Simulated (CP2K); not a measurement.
# CH2CuNO (Cu(CO)(NH2)): a chain of runs

Wanted: a structure relaxation (IPEA1-xTB), then molecular dynamics (IPEA1-xTB) of CH2CuNO (Cu(CO)(NH2)). 

Program for the calculation: CP2K 2026.2.

4 further runs of the same task are left out: 4 set aside as unsound or not needed.

### 1 The system as given

The species is CH2CuNO (6 atoms), meant as a singlet with charge 0. As SMILES, `[NH2][Cu]<-[C-]#[O+]`. Geometry: a GFN2-xTB relaxation, a rough one for these elements and not checked as a minimum. This is one conformer, not always the lowest. The run starts from this shape.

Bond lengths: Cu1–C2 1.736 Å, C2–O3 1.145 Å, Cu1–N4 1.745 Å, N4–H5 1.011 Å, N4–H6 1.011 Å. Angles: Cu1–C2–O3 179.9°, C2–Cu1–N4 179.9°, Cu1–N4–H5 126.1°, Cu1–N4–H6 126.2°, H5–N4–H6 107.8°.

### 2 A geometry optimisation at IPEA1-xTB (run 1)

molecule.inp

```
&GLOBAL
   PROJECT molecule
   RUN_TYPE GEO_OPT
   PRINT_LEVEL LOW
&END
&FORCE_EVAL
   METHOD QS
   &DFT
      &QS
         METHOD XTB
         EPS_DEFAULT 1.0E-10
         &XTB
            GFN_TYPE TBLITE
            &TBLITE
               METHOD IPEA1
            &END
            CHECK_ATOMIC_CHARGES F
         &END
      &END
      &POISSON
         PERIODIC NONE
         POISSON_SOLVER ANALYTIC
      &END
      &SCF
         SCF_GUESS ATOMIC
         EPS_SCF 1.0E-07
         MAX_SCF 150
         ADDED_MOS 2
         &DIAGONALIZATION
            ALGORITHM STANDARD
         &END
         &MIXING
            METHOD DIRECT_P_MIXING
            ALPHA 0.4
         &END
         &SMEAR ON
            METHOD FERMI_DIRAC
            ELECTRONIC_TEMPERATURE [K] 300
         &END
      &END
      &PRINT
         &MOMENTS
            PERIODIC F
            REFERENCE COM
            MAX_MOMENT 1
         &END
         &MULLIKEN OFF
         &END
         &HIRSHFELD OFF
         &END
      &END
   &END
   &SUBSYS
      &CELL
         ABC 11.1 11.2 15.2
         PERIODIC NONE
      &END
      &COORD
         Cu     0.001000     0.002210     0.301580
         C      0.007150     0.003870     2.037920
         O      0.008960     0.003470     3.182660
         N     -0.004050    -0.001390    -1.443420
         H      0.548940    -0.603040    -2.039010
         H     -0.562010     0.594880    -2.039720
      &END
      &TOPOLOGY
         &CENTER_COORDINATES
         &END
      &END
   &END
&END
&MOTION
   &GEO_OPT
      OPTIMIZER BFGS
      MAX_ITER 100
      MAX_FORCE 4.5E-04
      RMS_FORCE 3.0E-04
   &END
   &PRINT
      &TRAJECTORY
         &EACH
            GEO_OPT 1
         &END
      &END
      &FORCES ON
         &EACH
            GEO_OPT 1
         &END
      &END
      &RESTART OFF
      &END
      &RESTART_HISTORY OFF
      &END
   &END
&END
```

On the command line:

```sh
OMP_NUM_THREADS=1 cp2k.psmp -i molecule.inp -o molecule.out
```

What it wrote:

```text
CP2K| version string:                                       CP2K version 2026.2
[...]
 GLOBAL| Method name                                                        CP2K
[...]
 GLOBAL| Run type                                                        GEO_OPT
[...]
                             - Atoms:                                          6
[...]
                             - Spherical basis functions:                     28
[...]
 Number of electrons:                                                         28
[...]
  *** SCF run converged in    19 steps ***
[...]
 ENERGY| Total FORCE_EVAL ( QS ) energy [hartree]            -16.542071963575577
[...]
 OPT| Step number                                                              0
[...]
 OPT| Total energy [hartree]                                      -16.5420719636
[...]
 OPT| Step number                                                              4
[...]
 OPT| Total energy [hartree]                                      -16.5462907297
[...]
 OPT| Step number                                                              5
[...]
 OPT| Total energy [hartree]                                      -16.5462904185
[...]
 ***                    GEOMETRY OPTIMIZATION COMPLETED                      ***
[...]
  *** SCF run converged in     4 steps ***
[...]
  Fermi energy:                                                -0.27472983501712
[...]
 TB_DIPOLE| Moment [Debye]         -0.00092083       0.00055143      -0.49000942
 TB_DIPOLE| Derivative [a.u.]       0.00000000       0.00000000       0.00000000
 ENERGY| Total FORCE_EVAL ( QS ) energy [hartree]            -16.546290418488102
[...]
```

It took 1.1 s on 1 thread of Intel Xeon Platinum 8488C (Sapphire Rapids), shared host; peak memory 0.19 GiB.

Steps, from the record of the run:

```csv
step,energy from the first frame kept (eV),largest force (eV/Å)
1,0.0000,0.9917
2,-0.0144,0.5701
3,-0.0201,0.1277
4,-0.0203,0.0102
5,-0.0203,0.0009
6,-0.0203,0.0009
```

After the run. Bond lengths: Cu1–C2 1.742 Å, C2–O3 1.118 Å, Cu1–N4 1.812 Å, N4–H5 1.022 Å, N4–H6 1.022 Å. Angles: Cu1–C2–O3 179.9°, C2–Cu1–N4 179.9°, Cu1–N4–H5 128.7°, Cu1–N4–H6 128.7°, H5–N4–H6 102.6°.

### 3 Molecular dynamics at IPEA1-xTB (NVT dynamics, thermostat NOSE) (run 2)

gas.inp

```
&GLOBAL
 PROJECT_NAME gas
 RUN_TYPE MD
 PRINT_LEVEL LOW
 SEED 5859
&END GLOBAL
&FORCE_EVAL
 METHOD QUICKSTEP
 &DFT
  CHARGE 0
  MULTIPLICITY 1
  &QS
   METHOD XTB
   EPS_DEFAULT 1.0E-10
   &XTB
    GFN_TYPE TBLITE
    &TBLITE
     METHOD IPEA1
    &END TBLITE
    CHECK_ATOMIC_CHARGES F
   &END XTB
  &END QS
  &POISSON
   PERIODIC NONE
   POISSON_SOLVER ANALYTIC
  &END POISSON
  &SCF
   SCF_GUESS ATOMIC
   EPS_SCF 1.0E-07
   MAX_SCF 150
   ADDED_MOS 2
   &DIAGONALIZATION
    ALGORITHM STANDARD
   &END DIAGONALIZATION
   &MIXING
    METHOD DIRECT_P_MIXING
    ALPHA 0.4
   &END MIXING
   &SMEAR ON
    METHOD FERMI_DIRAC
    ELECTRONIC_TEMPERATURE [K] 300
   &END SMEAR
  &END SCF
  &PRINT
   &MOMENTS
    PERIODIC F
    REFERENCE COM
    MAX_MOMENT 1
   &END MOMENTS
   &MULLIKEN OFF
   &END MULLIKEN
   &HIRSHFELD OFF
   &END HIRSHFELD
  &END PRINT
 &END DFT
 &SUBSYS
  &CELL
   ABC [angstrom] 11.1 11.2 15.3
   PERIODIC NONE
  &END CELL
  &COORD
   Cu     5.557799     5.605878     7.380511
   C      5.563064     5.607958     9.122485
   O      5.566196     5.608106    10.240036
   N      5.551957     5.601993     5.568806
   H      6.092449     5.015454     4.929652
   H      5.007735     6.185091     4.929701
  &END COORD
  &TOPOLOGY
   &CENTER_COORDINATES
   &END CENTER_COORDINATES
  &END TOPOLOGY
 &END SUBSYS
&END FORCE_EVAL
&MOTION
 &MD
  ENSEMBLE NVT
  STEPS 50
  TIMESTEP 0.25
  TEMPERATURE 100
  &THERMOSTAT
   TYPE NOSE
   REGION GLOBAL
   &NOSE
    LENGTH 3
    TIMECON [fs] 50
   &END NOSE
  &END THERMOSTAT
 &END MD
 &PRINT
  &TRAJECTORY
   &EACH
    MD 1
   &END EACH
  &END TRAJECTORY
  &FORCES ON
   &EACH
    MD 1
   &END EACH
  &END FORCES
  &RESTART OFF
  &END RESTART
  &RESTART_HISTORY OFF
  &END RESTART_HISTORY
 &END PRINT
&END MOTION
```

On the command line:

```sh
OMP_NUM_THREADS=1 cp2k.psmp -i gas.inp -o gas.out
```

What it wrote:

```text
CP2K| version string:                                       CP2K version 2026.2
[...]
 GLOBAL| Method name                                                        CP2K
[...]
 GLOBAL| Run type                                                             MD
[...]
                             - Atoms:                                          6
[...]
                             - Spherical basis functions:                     28
[...]
 Number of electrons:                                                         28
[...]
  *** SCF run converged in    19 steps ***
[...]
 ENERGY| Total FORCE_EVAL ( QS ) energy [hartree]            -16.546290421132426
[...]
 MD| Step number                                                               1
[...]
  *** SCF run converged in     8 steps ***
[...]
  Fermi energy:                                                -0.27474071164587
[...]
 TB_DIPOLE| Moment [Debye]          0.02860492       0.00372037      -0.53281118
 TB_DIPOLE| Derivative [a.u.]       0.00011359      -0.00007939       0.00002754
 ENERGY| Total FORCE_EVAL ( QS ) energy [hartree]            -16.546036759296214
[...]
 MD| Temperature [K]                              76.668321            70.592832
[...]
```

Wall time 2.4 s (1 thread of Intel Xeon Platinum 8488C (Sapphire Rapids), shared host); peak memory 0.19 GiB.

The path in brief:

```csv
step,potential energy change (eV),largest force (eV/Å),temperature (K)
0,0.0000,0.0009,100
3,0.0057,0.8048,88
6,0.0166,1.3706,67
9,0.0214,1.5369,57
12,0.0156,1.2732,68
15,0.0060,0.7085,85
18,0.0032,0.4018,90
21,0.0102,0.9585,76
24,0.0196,1.4107,57
27,0.0213,1.4870,53
30,0.0131,1.1378,68
33,0.0036,0.4692,86
36,0.0029,0.3825,86
39,0.0118,1.0822,69
42,0.0209,1.4863,51
45,0.0209,1.4573,50
48,0.0124,1.0070,66
50,0.0069,0.5396,77
```

### 4 What came out

| quantity | value |
| --- | --- |
| run 1, IPEA1-xTB: total energy at the end | -16.54629 Eh |
| run 1, IPEA1-xTB: dipole moment (from atomic charges alone) | 0.49 D |
| run 2, IPEA1-xTB: potential energy of the last frame | -16.54604 Eh |

**Reading.** The dipole (run 1, IPEA1-xTB) comes from point charges on the atoms alone, without atomic dipoles, so it is partial. The optimisation (run 1, IPEA1-xTB) took 5 steps and changed the energy by -0.115 eV. The run spans only 12 fs, so it is not equilibrated: the temperature averages 66 K over its second half, against 100 K at the start, as kinetic energy flows into the vibrations of a start near a minimum.
